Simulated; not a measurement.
# RbZn4P3: one candidate structure, part 3 of 3

Where does RbZn4P3 go from the start given, Tl3VS4 type (I-43m, No. 217)?

DFT PBE, scalar-relativistic, plane waves, PAW. Earlier steps stand in the parts before.

## Step 4: The relaxation

input.yaml

```yaml
crystal:
  lattice:
    - [-3.3525718534, 3.3525718534, 3.3525718534]
    - [3.3525718534, -3.3525718534, 3.3525718534]
    - [3.3525718534, 3.3525718534, -3.3525718534]
  atoms:
    - { symbol: Rb, position: [0.0, 0.0, 0.0] }
    - { symbol: Zn, position: [0.5, 0.5, 0.5] }
    - { symbol: Zn, position: [0.5, 0.0, 0.0] }
    - { symbol: Zn, position: [0.0, 0.0, 0.5] }
    - { symbol: Zn, position: [0.0, 0.5, 0.0] }
    - { symbol: P, position: [0.0, 0.5, 0.5] }
    - { symbol: P, position: [0.5, 0.0, 0.5] }
    - { symbol: P, position: [0.5, 0.5, 0.0] }
basis:
  ecutwfc: 420
kpoints:
  mp_grid: { grid: [8, 8, 8] }
hamiltonian:
  xc: pbe
scf:
  occupations: { method: gaussian, width: 0.1 }
output:
  forces: true
  stress: true
  eigenvalues: true
relax:
  adjacent_minimum: "off"
  f_tol: 0.01
  max_steps: 80
  cell: { stress_tol: 0.05 }
```

Command:

```
$ dft run input.yaml --threads 1 --pin off --max-ram 2560MiB --backend cpu --events-out ev --progress --plain --runs-dir out
```

What it wrote:

```text
Warning: RAYON_NUM_THREADS=1 ignored (pool sized by the plan → 1); use --threads N
Engine: dft, aarch64-unknown-linux-gnu
Pseudopotentials: kind: paw
Pseudopotential: Rb, paw, valence charge 9, recommended cutoff 420 eV (normal), Rb.paw
Pseudopotential: Zn, paw, valence charge 12, recommended cutoff 420 eV (normal), Zn.paw
Pseudopotential: P, paw, valence charge 5, recommended cutoff 420 eV (normal), P.paw
Functional definition: PBE
  parameter kappa = 0.804
  parameter beta = 0.06672455060314922
  exchange = pbe_x(kappa = kappa, mu = beta*pi^2/3)
  correlation = pbe_c(beta = beta)
Crystal: 8 atoms, lattice volume = 150.728 Å³
Basis set: ecut = 420 eV, 2899 PW (Γ), exchange–correlation on 80×80×80 points (8 copies of the dense FFT grid, shifted against one another)
Bands: 44, of which v1, the nominal top of the filled ones, is band 36 counted from 1 (35 counted from 0)
Symmetry: 48 space group operations
Space group: Im-3m (ITA 229), of the structure as read, at distance tolerance 5.3e-5 Å
k-points: 29 of 512
Non-local potential: Rb, projectors of the file, l = 0: 3, l = 1: 2, l = 2: 2
Non-local potential: Zn, projectors of the file, l = 0: 2, l = 1: 2, l = 2: 3, l = 3: 1
Non-local potential: P, projectors of the file, l = 0: 2, l = 1: 2, l = 2: 2
PAW form: soft (Blöchl's): semilocal exchange-correlation on the pseudo side does not see the compensation charge
PAW one-centre angular grid: Rb, 110 points (default); XC on 64 Gauss nodes
PAW one-centre angular grid: Zn, 590 points (default); XC on 64 Gauss nodes
PAW one-centre angular grid: P, 110 points (default); XC on 64 Gauss nodes
Initial density: superposition of atomic densities (neutral atoms: chi_scale 0, normalization atom), corrected by the library's trained network
Initial wavefunctions: pseudopotential atomic-orbital guess
Functional: x = pbe(κ = 0.804, μ = 0.2195149727645171), c = pbe(β = 0.06672455060314922)
SCF iter   1: F=—  HF=-18806.114377 eV  |F-HF|=—  |Δ(HF+E_count)|=         —  Δρ=2.77e-3  dr2=2.45e-2  ethr=1.77e-3  ⟨swp⟩=11.1  Hψ=6911  notcnv=0
preconditioner: auto → Kerker (q_TF=auto, 2.412 Å⁻¹)  [metal: Δε(μ)=0.047 eV  Ē_g=8.943 eV  σ=0.100 eV  W_gap=0.26  n_scr=42 (ndim 8)  ℏωp=25.3 eV  f_vac=0.000  D(μ)=2.60/eV (n_scr^D=12)]
SCF iter   2: F=—  HF=-18806.108601 eV  |F-HF|=—  |Δ(HF+E_count)|=   5.78e-3  Δρ=1.90e-3  dr2=7.57e-3  ethr=3.40e-5  ⟨swp⟩=2.7  Hψ=2472  notcnv=0  defer=4
SCF iter   3: F=—  HF=-18806.106996 eV  |F-HF|=—  |Δ(HF+E_count)|=   1.61e-3  Δρ=1.04e-3  dr2=3.46e-3  ethr=1.05e-5  ⟨swp⟩=2.1  Hψ=2001  notcnv=0  defer=4
SCF iter   4: F=—  HF=-18806.105732 eV  |F-HF|=—  |Δ(HF+E_count)|=   1.26e-3  Δρ=3.73e-4  dr2=5.70e-4  ethr=4.80e-6  ⟨swp⟩=2.1  Hψ=2110  notcnv=0  defer=4
SCF iter   5: F=—  HF=-18806.105565 eV  |F-HF|=—  |Δ(HF+E_count)|=   1.67e-4  Δρ=1.02e-4  dr2=1.75e-5  ethr=7.92e-7  ⟨swp⟩=2.2  Hψ=2147  notcnv=0  defer=4
SCF iter   6: F=—  HF=-18806.105585 eV  |F-HF|=—  |Δ(HF+E_count)|=   1.98e-5  Δρ=3.73e-5  dr2=3.63e-6  ethr=2.43e-8  ⟨swp⟩=2.2  Hψ=2109  notcnv=0  defer=4
SCF iter   7: F=—  HF=-18806.105585 eV  |F-HF|=—  |Δ(HF+E_count)|=   3.31e-7  Δρ=1.34e-5  dr2=1.84e-7  ethr=5.04e-9  ⟨swp⟩=2.0  Hψ=2247  notcnv=0  defer=4
SCF iter   8: F=-18806.105585 eV  HF=-18806.105585 eV  |F-HF|=3.36e-9  |Δ(HF+E_count)|=   2.69e-8  Δρ=1.97e-6  dr2=7.92e-9  ethr=1.39e-10  ⟨swp⟩=12.0  Hψ=6460  notcnv=0
SCF 1 converged in 8 iterations: F = -18806.105585 eV  dr2 = 7.92e-9
relax step   1: F+E_penalty+E_count = -18806.10558459 eV  Δ(F+E_penalty+E_count) = +0.000e0 eV  max|allowed force component| = 1.158e-29 eV/Å  Δτ_max = 0.0000 Å  P = -0.420 GPa  Ω = 150.728 Å³  (8 SCF iters, dr2 threshold 1.00e-7 eV, accepted)
Crystal: 8 atoms, lattice volume = 149.164 Å³
Initial density: handed on by an earlier stage of this run
Initial wavefunctions: those handed on with the density
iter 1 solved again at ethr=1.41e-7 eV; its pass at ethr=3.10e-3 eV (dr2=1.02e-4 eV) is discarded
SCF iter   1: F=—  HF=-18806.107778 eV  |F-HF|=—  |Δ(HF+E_count)|=         —  Δρ=3.69e-4  dr2=2.39e-4  ethr=1.41e-7  ⟨swp⟩=3.3  Hψ=6581  notcnv=0
eigensolver tolerance schedule calibrated: the retry pair's looser diagonalisation under-reported the residual by θ = 0.57 (0.13/decade); ethr = c·dr2/N_el runs at the constant in force after the calibration composes with the one it found (an armed cap, an earlier calibration), c = 5.7e-2
preconditioner: auto → Kerker (q_TF=auto, 2.416 Å⁻¹)  [metal: Δε(μ)=0.046 eV  Ē_g=8.921 eV  σ=0.100 eV  W_gap=0.25  n_scr=42 (ndim 8)  ℏωp=25.4 eV  f_vac=0.000  D(μ)=2.62/eV (n_scr^D=12)]
SCF iter   2: F=—  HF=-18806.107733 eV  |F-HF|=—  |Δ(HF+E_count)|=   4.54e-5  Δρ=1.44e-4  dr2=4.50e-5  ethr=1.41e-7  ⟨swp⟩=2.0  Hψ=2127  notcnv=0
SCF iter   3: F=—  HF=-18806.107717 eV  |F-HF|=—  |Δ(HF+E_count)|=   1.60e-5  Δρ=1.09e-4  dr2=2.76e-5  ethr=3.57e-8  ⟨swp⟩=2.0  Hψ=2028  notcnv=0
SCF iter   4: F=—  HF=-18806.107708 eV  |F-HF|=—  |Δ(HF+E_count)|=   8.81e-6  Δρ=3.44e-5  dr2=2.52e-6  ethr=2.19e-8  ⟨swp⟩=2.1  Hψ=2218  notcnv=0
SCF iter   5: F=-18806.107708 eV  HF=-18806.107708 eV  |F-HF|=1.37e-7  |Δ(HF+E_count)|=   1.59e-7  Δρ=8.58e-6  dr2=2.11e-7  ethr=3.50e-10  ⟨swp⟩=6.1  Hψ=6764  notcnv=0
SCF 2 converged in 5 iterations: F = -18806.107708 eV  dr2 = 2.11e-7
relax step   2: F+E_penalty+E_count = -18806.10770777 eV  Δ(F+E_penalty+E_count) = -2.123e-3 eV  max|allowed force component| = 1.612e-29 eV/Å  Δτ_max = 0.0000 Å  P = +0.093 GPa  Ω = 149.164 Å³  energy of the carried Pulay correction = +4.987e-4 eV  (5 SCF iters, dr2 threshold 4.42e-7 eV, accepted)
Crystal: 8 atoms, lattice volume = 149.444 Å³
iter 1 solved again at ethr=4.63e-9 eV; its pass at ethr=3.10e-3 eV (dr2=3.34e-6 eV) is discarded
SCF iter   1: F=—  HF=-18806.107691 eV  |F-HF|=—  |Δ(HF+E_count)|=         —  Δρ=7.06e-5  dr2=8.07e-6  ethr=4.63e-9  ⟨swp⟩=3.4  Hψ=6568  notcnv=0
eigensolver tolerance schedule calibrated: the retry pair's looser diagonalisation under-reported the residual by θ = 0.59 (0.10/decade); ethr = c·dr2/N_el runs at the constant in force after the calibration composes with the one it found (an armed cap, an earlier calibration), c = 9.9e-2
preconditioner: auto → Kerker (q_TF=auto, 2.416 Å⁻¹)  [metal: Δε(μ)=0.044 eV  Ē_g=8.923 eV  σ=0.100 eV  W_gap=0.23  n_scr=42 (ndim 8)  ℏωp=25.4 eV  f_vac=0.000  D(μ)=2.63/eV (n_scr^D=12)]
SCF iter   2: F=—  HF=-18806.107698 eV  |F-HF|=—  |Δ(HF+E_count)|=   7.22e-6  Δρ=2.52e-5  dr2=1.16e-6  ethr=4.63e-9  ⟨swp⟩=2.0  Hψ=2117  notcnv=0
SCF iter   3: F=—  HF=-18806.107698 eV  |F-HF|=—  |Δ(HF+E_count)|=   4.85e-7  Δρ=1.92e-5  dr2=7.42e-7  ethr=1.59e-9  ⟨swp⟩=2.0  Hψ=1859  notcnv=0
SCF iter   4: F=—  HF=-18806.107697 eV  |F-HF|=—  |Δ(HF+E_count)|=   2.19e-7  Δρ=5.91e-6  dr2=4.18e-8  ethr=1.02e-9  ⟨swp⟩=2.1  Hψ=2109  notcnv=0
SCF iter   5: F=-18806.107697 eV  HF=-18806.107697 eV  |F-HF|=1.60e-9  |Δ(HF+E_count)|=   8.29e-9  Δρ=1.15e-6  dr2=2.96e-9  ethr=2.94e-11  ⟨swp⟩=6.6  Hψ=5442  notcnv=0
SCF 3 converged in 5 iterations: F = -18806.107697 eV  dr2 = 2.96e-9
relax step   3: F+E_penalty+E_count = -18806.10769744 eV  Δ(F+E_penalty+E_count) = +1.033e-5 eV  max|allowed force component| = 1.944e-29 eV/Å  Δτ_max = 0.0000 Å  P = -0.002 GPa  Ω = 149.444 Å³  energy of the carried Pulay correction = +4.090e-4 eV  (5 SCF iters, dr2 threshold 2.15e-8 eV, accepted)
Initial wavefunctions: pseudopotential atomic-orbital guess (no wavefunctions were taken with the density)
iter 1 solved again at ethr=6.05e-8 eV; its pass at ethr=3.10e-3 eV (dr2=4.36e-5 eV) is discarded
SCF iter   1: F=—  HF=-18806.107278 eV  |F-HF|=—  |Δ(HF+E_count)|=         —  Δρ=1.18e-5  dr2=6.41e-8  ethr=6.05e-8  ⟨swp⟩=5.1  Hψ=10888  notcnv=0
preconditioner: auto → Kerker (q_TF=auto, 2.416 Å⁻¹)  [metal: Δε(μ)=0.044 eV  Ē_g=8.921 eV  σ=0.100 eV  W_gap=0.23  n_scr=42 (ndim 8)  ℏωp=25.4 eV  f_vac=0.000  D(μ)=2.63/eV (n_scr^D=12)]
SCF iter   2: F=—  HF=-18806.107287 eV  |F-HF|=—  |Δ(HF+E_count)|=   9.88e-6  Δρ=1.88e-5  dr2=2.72e-7  ethr=8.90e-11  ⟨swp⟩=3.1  Hψ=2684  notcnv=0
SCF iter   3: F=—  HF=-18806.107287 eV  |F-HF|=—  |Δ(HF+E_count)|=   1.27e-8  Δρ=4.39e-6  dr2=1.45e-8  ethr=8.90e-11  ⟨swp⟩=2.0  Hψ=2167  notcnv=0
SCF iter   4: F=—  HF=-18806.107287 eV  |F-HF|=—  |Δ(HF+E_count)|=   2.05e-8  Δρ=7.51e-7  dr2=3.35e-10  ethr=2.02e-11  ⟨swp⟩=2.0  Hψ=2125  notcnv=0
SCF iter   5: F=-18806.107287 eV  HF=-18806.107287 eV  |F-HF|=7.28e-12  |Δ(HF+E_count)|=   1.96e-9  Δρ=1.51e-7  dr2=2.63e-11  ethr=1.00e-12  ⟨swp⟩=8.8  Hψ=6570  notcnv=0
SCF 4 converged in 5 iterations: F = -18806.107287 eV  dr2 = 2.63e-11
relax step   4: F+E_penalty+E_count = -18806.10728739 eV  Δ(F+E_penalty+E_count) = +4.100e-4 eV  max|allowed force component| = 1.656e-29 eV/Å  Δτ_max = 0.0000 Å  P = -0.003 GPa  Ω = 149.444 Å³  stress off target by 2.85e-3 GPa  SCF on the basis re-selected at this cell (its energy is not comparable with the rows above)  (5 SCF iters)
basis re-selected at this cell: Δ(F+E_penalty+E_count) = +4.100e-4 eV, ΔP = -0.001 GPa vs the last step (what re-selecting the basis moved, of the pressure what is left beyond the Pulay correction that the steps carried, after the strain that the cell walked since its last selection, with what the two solves' SCF thresholds leave and, on support functions, any second-order correction that the steps lacked; it is no measure of the basis error at this ecutwfc). This SCF's stress stands 2.85e-3 GPa from its target on what of the cell is left free (relax.cell.stress_tol is 5.00e-2 GPa) and its largest allowed force component is 1.66e-29 eV/Å (relax.f_tol is 1.00e-2 eV/Å): within both
SCF converged after 5 iterations
Free energy (F): -18806.107287 eV
Harris-Foulkes:  -18806.107287 eV  (|F-HF|=7.28e-12)
Internal energy: -18806.094155 eV  (E = F + TS)
E sigma→0 (E₀):  -18806.100721 eV
Entropy (-TS):   -0.013133 eV (-1.642 meV/atom)
Fermi energy:    8.847917 eV
--- Per-component energies (eV) ---
  E_band       = 115.696192
  E_kinetic    = 918.725878
  E_local      = -7685.979585  (includes V_loc(G=0)·N_el)
  E_nonlocal   = 2728.294508
  E_hartree    = 3159.189181
  E_xc         = -858.766772
  E_vxc        = -520.325559  (∫ρ·V_xc dr)
  E_paw        = -11634.815745  (= ΣΔE_a)
  E_vpaw       = -1643.396011  (= ΣTr[D̂ρ^β])
  E_aug_tail   = -0.001338  (compensation charges beyond the density's cutoff)
  E_ewald      = -5432.740281
  E_smearing   = -0.013133  (= −TS)
  E_closure    = -0.000000  (closes the sum)
  Σ components = -18806.107287   (vs F -18806.107287, Δ=0.00e0)
--- Forces (eV/Å), atoms counted from 1 ---
  atom   1  Rb    -0.00000000     0.00000000    -0.00000000
  atom   2  Zn     0.00000000     0.00000000     0.00000000
  atom   3  Zn     0.00000000    -0.00000000    -0.00000000
  atom   4  Zn     0.00000000    -0.00000000    -0.00000000
  atom   5  Zn     0.00000000    -0.00000000     0.00000000
  atom   6  P     -0.00000000    -0.00000000     0.00000000
  atom   7  P      0.00000000     0.00000000     0.00000000
  atom   8  P      0.00000000     0.00000000    -0.00000000
  max |Σ_I F_I| component: 6.62e-29 eV/Å
--- Stress (GPa, compression-positive) ---
       -0.002854      -0.000000      -0.000000
       -0.000000      -0.002854      -0.000000
        0.000000      -0.000000      -0.002854
  P = ⅓ Tr σ = -0.0029 GPa (-0.029 kbar)
--- Band table (eV; the first three rows and the last of 29) ---
  k-point 0: bands = ["-18.5889", "-3.1126", "-3.1126", "-3.1126", "-2.8877", "-0.7774", "-0.7774", "1.5457", "1.5457", "1.5848", "1.5906", "1.5906", "1.5906", "1.6787", "1.6787", "1.6787", "1.7799", "1.7799", "1.7799", "1.8905", "1.8905", "1.8905", "1.9840", "1.9840", "1.9840", "2.3841", "2.3841", "4.4764", "4.4764", "4.4764", "6.2688", "6.2688", "6.2688", "6.3602", "6.3602", "6.3602", "7.5070", "9.5561", "9.5561", "9.5561", "13.2639", "13.2639", "14.8666", "14.8666"]
  k-point 1: bands = ["-18.5884", "-3.2729", "-3.1280", "-3.1269", "-2.6659", "-0.8218", "-0.7401", "1.5497", "1.5546", "1.5887", "1.6006", "1.6114", "1.6139", "1.6737", "1.6746", "1.6868", "1.7650", "1.7755", "1.7778", "1.8766", "1.8855", "1.8857", "1.9593", "1.9671", "1.9781", "2.2642", "2.3179", "4.2879", "4.4794", "4.6641", "5.6853", "5.8734", "6.3657", "6.6701", "6.8583", "6.9495", "7.9204", "9.3201", "9.5305", "9.5736", "13.3426", "13.3677", "14.3369", "14.4056"]
  k-point 2: bands = ["-18.5871", "-3.4437", "-3.1638", "-3.1609", "-2.3169", "-0.9655", "-0.6480", "1.5496", "1.5768", "1.5936", "1.6226", "1.6306", "1.6569", "1.6672", "1.6950", "1.7070", "1.7193", "1.7673", "1.7750", "1.8438", "1.8687", "1.8759", "1.8929", "1.9274", "1.9623", "2.0554", "2.2003", "3.9890", "4.4320", "5.1285", "5.1949", "5.6055", "6.3847", "7.3091", "7.5870", "7.7829", "8.4692", "8.7941", "9.6136", "9.9651", "12.8863", "13.0882", "13.1817", "14.0620"]
  k-point 28: bands = ["-18.5823", "-3.3139", "-3.3139", "-3.3139", "-1.6963", "-1.6963", "0.0130", "1.4000", "1.4000", "1.4000", "1.5721", "1.5721", "1.5721", "1.5902", "1.5902", "1.5902", "1.7469", "1.7759", "1.7759", "1.7759", "1.8670", "1.8670", "1.8856", "1.8856", "1.8856", "2.0088", "2.0088", "3.5044", "3.5044", "3.5044", "7.8301", "7.8301", "7.8301", "9.1920", "9.1920", "9.1920", "9.4687", "9.6777", "10.1428", "10.1428", "10.1428", "12.5139", "12.5139", "12.7716"]
--- Relaxed structure (3 steps of the walk, 3 accepted, 1 SCFs on fresh bases) ---
  F+E_penalty+E_count = -18806.10728739 eV   max|allowed force component| = 1.656e-29 eV/Å   (the final SCF, on the basis selected at the relaxed cell)
  cell:  # Å, volume = 149.4444 Å³
    - [-3.3430270141404663, 3.3430270141404663, 3.3430270141404663]
    - [3.3430270141404663, -3.3430270141404663, 3.3430270141404663]
    - [3.3430270141404663, 3.3430270141404663, -3.3430270141404663]
  atoms:
    - { symbol: Rb, position: [1.8699981618943253e-37, -1.0247589928697586e-35, -9.611790553577975e-36] }
    - { symbol: Zn, position: [0.5, 0.5, 0.5] }
    - { symbol: Zn, position: [0.5, 0.0, 0.0] }
    - { symbol: Zn, position: [0.0, 0.0, 0.5] }
    - { symbol: Zn, position: [0.0, 0.5, 0.0] }
    - { symbol: P, position: [-1.0125251791865565e-35, 0.5, 0.5] }
    - { symbol: P, position: [0.5, 4.004826917254396e-35, 0.5] }
    - { symbol: P, position: [0.5, 0.5, 3.1123807759919937e-35] }
```

Wall time 53 s (1 thread of Arm Neoverse V1, shared host); peak memory 0.48 GiB.

Relaxation path:

| step | energy from step 1 (eV/cell) | largest force component (eV/Å) | pressure (GPa) | volume (Å³) |
| --- | --- | --- | --- | --- |
| 1 | 0.0000 | 0.0000 | -0.42 | 150.73 |
| 2 | -0.0021 | 0.0000 | 0.09 | 149.16 |
| 3 | -0.0021 | 0.0000 | 0.00 | 149.44 |
| 4 | -0.0017 | 0.0000 | 0.00 | 149.44 |

Step 1 is the start. Step 4 repeats the geometry before it on a plane-wave basis chosen anew for that cell, so its energy need not be comparable with the rows above.

Lengths and angles in the start's conventional setting:

|  | before | after | change |
| --- | --- | --- | --- |
| a (Å) | 6.705 | 6.686 | -0.3 % |
| b (Å) | 6.705 | 6.686 | -0.3 % |
| c (Å) | 6.705 | 6.686 | -0.3 % |
| volume (Å³/atom) | 18.84 | 18.68 | -0.9 % |
| shortest distance (Å) | 2.903 | 2.895 | -0.3 % |
| space group (0.01 Å) | Im-3m | Im-3m | same |

The run keeps the 48 symmetry operations of the start, so it could not have lowered the symmetry.

## Step 5: Results

This closing draws on all 3 parts. Changes of volume or cell count from the first structure of part 1.

Formation energies count from the elements, computed with the same settings in runs not shown here.

| quantity | value |
| --- | --- |
| cell (conventional) | a = 6.686 Å, b = 6.686 Å, c = 6.686 Å, α = 90.00°, β = 90.00°, γ = 90.00° |
| space group | Im-3m (No. 229) |
| volume | 18.68 Å³/atom |
| gap on the mesh | none (metal) |
| formation energy from the elements | +0.549 eV/atom |

**Reading.** The structure ended in another space group than at the start: I-43m to Im-3m. The formation energy of +0.55 eV/atom is positive, so the elements lie lower than this structure; another structure of the compound can lie lower.
